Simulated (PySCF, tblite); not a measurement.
**C6H10BOP: geometry, infrared bands and NMR shifts**

What infrared bands and NMR shifts should C6H10BOP (`C#C/C(=C\[BH2-][PH3+])C(C)=O`) show?

The runs use tblite 0.8.0 and PySCF 2.14.0, with density-fitted response routines of our own; the level of theory stands in each step. All values are computed, except where a source is named. Atoms count from 0, in the outputs and in this text.

## Step 1: The starting structure

19 atoms, charge 0, multiplicity 1; geometry from: force field or distance geometry start.

Bonds of the start (Å): C0–C1 1.20, C1–C2 1.45, C2–C3 1.35, C3–B4 1.58, B4–P5 1.89, C2–C6 1.48, C6–C7 1.51, C6–O8 1.27, C0–H9 1.06, C3–H10 1.09, B4–H11 1.19, B4–H12 1.19, P5–H13 1.41, P5–H14 1.40, P5–H15 1.42, C7–H16 1.11, C7–H17 1.11, C7–H18 1.11.

## Step 2: Optimising the geometry with GFN2-xTB

The job: settings as JSON, then the geometry in Å.

```
{"job": {"kind": "relax", "xc": "GFN2-xTB", "basis": "xTB"}, "charge": 0, "multiplicity": 1}
C      0.051600     2.223900     0.816200
C      0.290100     1.178600     0.276100
C      0.608900    -0.094500    -0.348600
C     -0.370200    -0.809200    -0.953900
B     -1.901600    -0.405000    -1.007200
P     -2.711600    -0.560600     0.693700
C      2.006800    -0.569100    -0.352000
C      3.103100     0.230600     0.305200
O      2.309600    -1.672700    -0.893500
H     -0.183100     3.149100     1.287900
H     -0.122000    -1.749000    -1.441200
H     -2.011400     0.711800    -1.411100
H     -2.474300    -1.128500    -1.758500
H     -1.955100    -1.444700     1.495200
H     -4.020200    -1.044700     0.554300
H     -2.751500     0.706700     1.323400
H      2.875600     0.360400     1.383900
H      4.072700    -0.298600     0.200700
H      3.172700     1.224800    -0.178000
```

On the command line:

```sh
$ OMP_NUM_THREADS=1 python probes_run.py task.json out
```

The driver reads the jobs from task.json and runs them one after another.

What it wrote:

```text
step      E/eV     max force
  0    -697.23358    3.187
  1    -697.35425    3.170
  2    -697.49051    1.538
  3    -697.57698    2.324
  4    -697.69779    1.408
  5    -697.75793    0.658
  6    -697.77819    0.443
  7    -697.79420    0.306
  8    -697.80629    0.330
  9    -697.81509    0.200
 10    -697.82111    0.189
 11    -697.82532    0.173
 12    -697.82817    0.132
 13    -697.83042    0.111
 14    -697.83238    0.123
 15    -697.83416    0.104
 16    -697.83580    0.105
 17    -697.83746    0.109
 18    -697.83946    0.122
 19    -697.84213    0.134
 20    -697.84542    0.206
 21    -697.84866    0.198
 22    -697.85129    0.111
 23    -697.85353    0.112
 24    -697.85607    0.149
 25    -697.85949    0.248
 26    -697.86377    0.285
 27    -697.86852    0.235
 28    -697.87320    0.150
 29    -697.87712    0.146
 30    -697.88022    0.181
 31    -697.88287    0.191
 32    -697.88507    0.153
 33    -697.88700    0.101
 34    -697.88862    0.088
 35    -697.89005    0.097
 36    -697.89145    0.100
 37    -697.89273    0.092
 38    -697.89373    0.066
 39    -697.89459    0.075
 40    -697.89554    0.104
 41    -697.89672    0.099
 42    -697.89805    0.090
 43    -697.89927    0.109
 44    -697.90032    0.096
 45    -697.90150    0.125
 46    -697.90271    0.099
 47    -697.90350    0.063
 48    -697.90386    0.056
 49    -697.90428    0.064
 50    -697.90471    0.065
 51    -697.90516    0.051
 52    -697.90548    0.041
 53    -697.90570    0.037
 54    -697.90590    0.041
 55    -697.90608    0.029
 56    -697.90624    0.027
 57    -697.90638    0.028
 58    -697.90650    0.028
 59    -697.90664    0.025
 60    -697.90679    0.028
 61    -697.90698    0.030
 62    -697.90717    0.044
 63    -697.90735    0.043
 64    -697.90752    0.031
 65    -697.90771    0.036
 66    -697.90798    0.039
 67    -697.90836    0.053
 68    -697.90880    0.052
 69    -697.90924    0.049
 70    -697.90967    0.064
 71    -697.91015    0.068
 72    -697.91064    0.068
 73    -697.91095    0.039
 74    -697.91108    0.030
 75    -697.91114    0.024
 76    -697.91121    0.029
 77    -697.91130    0.023
 78    -697.91137    0.019
 79    -697.91140    0.017
 80    -697.91144    0.014
 81    -697.91148    0.013
 82    -697.91151    0.013
 83    -697.91154    0.013
 84    -697.91156    0.011
 85    -697.91159    0.010
```

The steps of the relaxation: (not every step is listed)

| step | energy from step 0 (eV) | largest force (eV/Å) |
| --- | --- | --- |
| 0 | 0.0000 | 3.1874 |
| 1 | -0.1207 | 3.1703 |
| 2 | -0.2569 | 1.5383 |
| 3 | -0.3434 | 2.3242 |
| 4 | -0.4642 | 1.4077 |
| 5 | -0.5244 | 0.6576 |
| 6 | -0.5446 | 0.4428 |
| 7 | -0.5606 | 0.3062 |
| 8 | -0.5727 | 0.3296 |
| 15 | -0.6006 | 0.1036 |
| 22 | -0.6177 | 0.1109 |
| 29 | -0.6435 | 0.1465 |
| 36 | -0.6579 | 0.1001 |
| 43 | -0.6657 | 0.1093 |
| 50 | -0.6711 | 0.0648 |
| 57 | -0.6728 | 0.0285 |
| 64 | -0.6739 | 0.0311 |
| 71 | -0.6766 | 0.0677 |
| 78 | -0.6778 | 0.0187 |
| 80 | -0.6779 | 0.0141 |
| 81 | -0.6779 | 0.0129 |
| 82 | -0.6779 | 0.0132 |
| 83 | -0.6780 | 0.0125 |
| 84 | -0.6780 | 0.0107 |
| 85 | -0.6780 | 0.0099 |

Close pairs (by a distance rule), those that changed most:

| bond | before (Å) | after (Å) | change (Å) |
| --- | --- | --- | --- |
| C6–O8 | 1.266 | 1.212 | -0.054 |
| C1–C2 | 1.454 | 1.416 | -0.037 |
| B4–P5 | 1.890 | 1.927 | +0.037 |
| P5–H15 | 1.416 | 1.380 | -0.036 |
| P5–H13 | 1.413 | 1.383 | -0.030 |
| C7–H17 | 1.110 | 1.087 | -0.022 |
| C7–H16 | 1.110 | 1.088 | -0.022 |
| C7–H18 | 1.108 | 1.089 | -0.019 |

The next job starts from the end point, and lists it.

## Step 3: Harmonic vibrations with GFN2-xTB

The job: settings as JSON, then the geometry in Å.

```
{"job": {"kind": "ir", "xc": "GFN2-xTB", "basis": "xTB"}, "charge": 0, "multiplicity": 1}
C      0.034475     2.036275     0.939323
C      0.295976     1.025374     0.342470
C      0.618319    -0.151318    -0.376859
C     -0.318328    -0.845038    -1.058235
B     -1.876696    -0.517857    -1.172982
P     -2.582857    -0.403385     0.616290
C      2.035156    -0.594999    -0.388587
C      3.011298     0.316746     0.313879
O      2.381561    -1.625860    -0.923414
H     -0.186209     2.928954     1.445365
H      0.075872    -1.701051    -1.596891
H     -2.101971     0.542149    -1.671750
H     -2.515731    -1.403923    -1.655096
H     -2.407281    -1.495205     1.447467
H     -3.957168    -0.309963     0.741465
H     -2.243519     0.572099     1.531222
H      2.714484     0.443006     1.353449
H      4.012581    -0.103858     0.264462
H      3.000236     1.297103    -0.159040
```

What it wrote:

```text
mode    cm-1     km/mol
  1     -54.7      3.12
  2      42.5      4.33
  3      76.7      4.97
  4     115.3      0.07
  5     135.2      0.16
  6     144.3      0.88
  7     180.1      3.84
  8     182.1      5.31
  9     229.0      2.70
 10     314.9      0.69
 11     328.8      4.60
 12     354.9      2.45
 13     434.8      1.72
 14     462.6      7.41
 15     490.7      3.61
 16     537.9      5.30
 17     574.4     17.06
 18     594.3      6.36
 19     656.8     38.16
 20     667.6      9.10
 21     700.4      3.41
 22     768.9      8.44
 23     833.7     17.92
 24     901.3     19.93
 25     940.5     36.88
 26     990.7      5.91
 27     993.0    151.47
 28     998.2    118.73
 29    1051.3     45.86
 30    1069.8      5.45
 31    1102.9     20.57
 32    1111.1     15.67
 33    1170.2     25.83
 34    1202.3    256.88
 35    1312.5     21.16
 36    1369.3     23.69
 37    1453.3     12.85
 38    1458.4      8.31
 39    1578.4    111.75
 40    1725.8    345.17
 41    2238.2      8.74
 42    2360.6    112.51
 43    2382.3    147.59
 44    2403.1     91.31
 45    2419.6    150.10
 46    2426.6    130.58
 47    3020.5     14.17
 48    3028.2      4.29
 49    3032.6     17.69
 50    3050.5     21.58
 51    3386.3      2.64
```

The strongest bands and the atoms that carry them (share of the mass-weighted mode):

| cm⁻¹ | km/mol | atoms |
| --- | --- | --- |
| 993 | 151.5 | H12 30 %, H16 14 % |
| 998 | 118.7 | H17 15 %, C7 13 %, H16 11 % |
| 1202 | 256.9 | C6 50 %, C2 13 %, H10 12 %, H17 10 % |
| 1726 | 345.2 | C6 61 %, O8 36 % |
| 2361 | 112.5 | H14 46 %, H13 45 % |
| 2382 | 147.6 | H13 50 %, H14 46 % |
| 2420 | 150.1 | H12 49 %, H11 37 % |
| 2427 | 130.6 | H11 54 %, H12 41 % |

## Step 4: Nuclear shieldings: PBE0/pcSseg-1

Same as in step 3 but for these lines:

```diff
@@ -1,2 +1,2 @@
-{"job": {"kind": "ir", "xc": "GFN2-xTB", "basis": "xTB"}, "charge": 0, "multiplicity": 1}
+{"job": {"kind": "nmr", "xc": "PBE0", "basis": "pcSseg-1"}, "charge": 0, "multiplicity": 1}
 C      0.034475     2.036275     0.939323
```

With the program's defaults for keys left out, this is: GIAO PBE0/pcSseg-1 NMR shielding, non-relativistic, gas phase.

What it wrote:

```text
coarse grid: 16512 points
cycle   1  E = -675.1539723711  dE =  1.309e+00  |g| = 8.697e-01  |ddm| = 4.179e+00
cycle   2  E = -674.7553501970  dE =  3.986e-01  |g| = 1.677e+00  |ddm| = 3.353e+00
cycle   3  E = -675.3103832697  dE = -5.550e-01  |g| = 2.408e-01  |ddm| = 2.579e+00
cycle   4  E = -675.3238248599  dE = -1.344e-02  |g| = 7.692e-02  |ddm| = 3.517e-01
cycle   5  E = -675.3244907149  dE = -6.659e-04  |g| = 5.783e-02  |ddm| = 1.063e-01
cycle   6  E = -675.3253195531  dE = -8.288e-04  |g| = 7.556e-03  |ddm| = 4.783e-02
cycle   7  E = -675.3253319717  dE = -1.242e-05  |g| = 2.808e-03  |ddm| = 9.565e-03
cycle   8  E = -675.3253336263  dE = -1.655e-06  |g| = 9.690e-04  |ddm| = 4.292e-03
final grid: 155312 points
cycle   9  E = -675.3905890918  dE = -3.605e-05  |g| = 1.183e-02  |ddm| = 6.608e-02
cycle  10  E = -675.3905151455  dE =  7.395e-05  |g| = 2.294e-02  |ddm| = 3.516e-02
cycle  11  E = -675.3906176909  dE = -1.025e-04  |g| = 2.722e-03  |ddm| = 2.506e-02
cycle  12  E = -675.3906192518  dE = -1.561e-06  |g| = 5.961e-04  |ddm| = 2.712e-03
cycle  13  E = -675.3906193229  dE = -7.118e-08  |g| = 2.568e-04  |ddm| = 6.812e-04
cycle  14  E = -675.3906193398  dE = -1.685e-08  |g| = 3.759e-05  |ddm| = 2.663e-04
cycle  15  E = -675.3906193401  dE = -2.924e-10  |g| = 1.957e-05  |ddm| = 5.563e-05
converged SCF energy = -675.3906193401

GIAO shielding tensors (ppm)
atom      isotropic    diamagn.    paramagn.     s11        s22        s33       span
  0 C       89.794     262.265    -172.471     30.380     55.751    183.251    152.871
  1 C       95.679     254.982    -159.303     -5.572      3.937    288.673    294.245
  2 C       52.478     261.783    -209.305    -57.560     83.278    131.716    189.276
  3 C        5.870     252.582    -246.712   -136.198    -37.570    191.378    327.575
  4 B      143.470     187.457     -43.987    134.941    140.659    154.810     19.869
  5 P      505.523     967.092    -461.568    470.034    495.861    550.674     80.641
  6 C       -8.868     245.189    -254.057   -101.861    -26.544    101.802    203.663
  7 C      154.759     251.869     -97.110    139.583    141.071    183.622     44.039
  8 O     -283.218     399.969    -683.186   -836.202   -381.664    368.214   1204.416
  9 H       28.451      35.723      -7.272     24.733     25.681     34.939     10.206
 10 H       22.640      32.322      -9.682     18.607     21.758     27.555      8.948
 11 H       29.256      27.847       1.409     27.044     27.739     32.984      5.940
 12 H       29.681      28.773       0.908     25.515     28.952     34.575      9.060
 13 H       28.430      29.617      -1.187     24.473     25.207     35.611     11.138
 14 H       28.256      27.822       0.434     24.266     24.327     36.174     11.908
 15 H       26.624      30.778      -4.154     19.935     26.574     33.362     13.427
 16 H       28.986      29.922      -0.935     24.779     30.663     31.517      6.738
 17 H       29.706      26.732       2.974     26.086     28.016     35.017      8.930
 18 H       29.039      29.053      -0.013     25.135     29.986     31.997      6.861
```

Run time: 73 s. Hardware: 1 thread of Arm Neoverse N1, shared host; peak memory 0.86 GiB.

The references, computed at this level on geometries of the same kind, shield at (ppm): ¹H TMS 31.72, ¹³C TMS 186.9, ¹⁷O H2O 336.1, ³¹P H3PO4 318.4, ¹¹B BF3·OEt2 100.1. Their shielding less the atom's gives the shift. The references are single molecules in the gas phase, so shifts against H2O, NH3, PH3, H3PO4 or CFCl3 are not on the usual liquid scales and can be off by tens of ppm. Atoms listed in one row are averaged.

| atoms | environment | σ (ppm) | δ (ppm) | δ scaled to CDCl3 |
| --- | --- | --- | --- | --- |
| C6 | ketone carbonyl carbon | -8.9 | 195.8 | 189.2 |
| C3 | β carbon of a C=C–C=O unit | 5.9 | 181.1 | 174.8 |
| C2 | α carbon of a C=C–C=O unit | 52.5 | 134.4 | 129.3 |
| C0 | terminal alkyne carbon | 89.8 | 97.1 | 92.9 |
| C1 | alkyne carbon | 95.7 | 91.2 | 87.1 |
| C7 | methyl carbon α to a carbonyl | 154.8 | 32.2 | 29.5 |
| H10 | hydrogen on a β carbon of a C=C–C=O unit | 22.64 | 9.08 | 8.66 |
| H13, H14, H15 | hydrogen on a phosphorus bonded to B | 27.77 | 3.95 | – |
| H9 | hydrogen on a terminal alkyne carbon | 28.45 | 3.27 | 3.18 |
| H16, H17, H18 | hydrogen on a methyl carbon α to a carbonyl | 29.24 | 2.47 | 2.44 |
| H11, H12 | hydrogen on a boron bonded to C, P | 29.47 | 2.25 | – |
| B4 | boron bonded to C, P, 2 H | 143.5 | -43.4 | – |
| P5 | phosphorus bonded to B, 3 H | 505.5 | -187.1 | – |
| O8 | ketone oxygen | -283.2 | 619.3 | – |

The scaled column applies a straight-line fit of computed shieldings to shifts measured in CDCl3 (root-mean-square error 0.16 ppm for H, 1.9 ppm for C).

Charges from the same density, by scheme (e):

| atoms | Mulliken | IAO | Hirshfeld | ESP fit |
| --- | --- | --- | --- | --- |
| C0 | -0.40 | -0.27 | -0.11 | -0.49 |
| C1 | 0.35 | -0.04 | -0.03 | 0.13 |
| C2 | -0.41 | -0.11 | -0.03 | -0.32 |
| C3 | -0.10 | -0.14 | -0.05 | -0.04 |
| B4 | -0.12 | -0.48 | -0.09 | 0.01 |
| P5 | 0.10 | 0.60 | 0.32 | 0.30 |
| C6 | 0.26 | 0.38 | 0.16 | 0.74 |
| C7 | -0.24 | -0.48 | -0.13 | -0.57 |
| O8 | -0.37 | -0.42 | -0.24 | -0.53 |

Mayer bond orders: C0–C1 2.36, C1–C2 0.95, C2–C3 1.79, C3–B4 0.92, B4–P5 0.74, C2–C6 0.96, C6–C7 1.06, C6–O8 1.99.

## Step 5: Outcome

```
                                                              quantity                                      value
                             strongest single infrared mode (GFN2-xTB)                      1726 cm⁻¹, 345 km/mol
                                          zero-point energy (GFN2-xTB)                              84.3 kcal/mol
                                ¹³C shifts against TMS (PBE0/pcSseg-1)  195.8, 181.1, 134.4, 97.1, 91.2, 32.2 ppm
¹H shifts against TMS (PBE0/pcSseg-1, means over atoms taken as alike)           9.08, 3.95, 3.27, 2.47, 2.25 ppm
                           ¹¹B shifts against BF3·OEt2 (PBE0/pcSseg-1)                                  -43.4 ppm
                              ³¹P shifts against H3PO4 (PBE0/pcSseg-1)                                 -187.1 ppm
                                ¹⁷O shifts against H2O (PBE0/pcSseg-1)                                  619.3 ppm
```

Over 85 steps the energy fell by 0.678 eV; of the close pairs, C6–O8 changed most, 1.266 to 1.212 Å. The lowest mode is imaginary (55i cm⁻¹), so the xTB geometry is not a minimum. The strongest single mode, at 1726 cm⁻¹, moves mainly C6 and O8. Unscaled tight-binding wavenumbers are off by several per cent, some by more. Its intensities can rank the bands wrongly. C6 (ketone carbonyl carbon) lies farthest downfield among carbon, at 195.8 ppm; the double bond to the heteroatom, with no lone-pair donor beside it, deshields it most. At PBE0/pcSseg-1: Shielding is most anisotropic at O8 (span 1204 ppm, paramagnetic term -683 ppm).
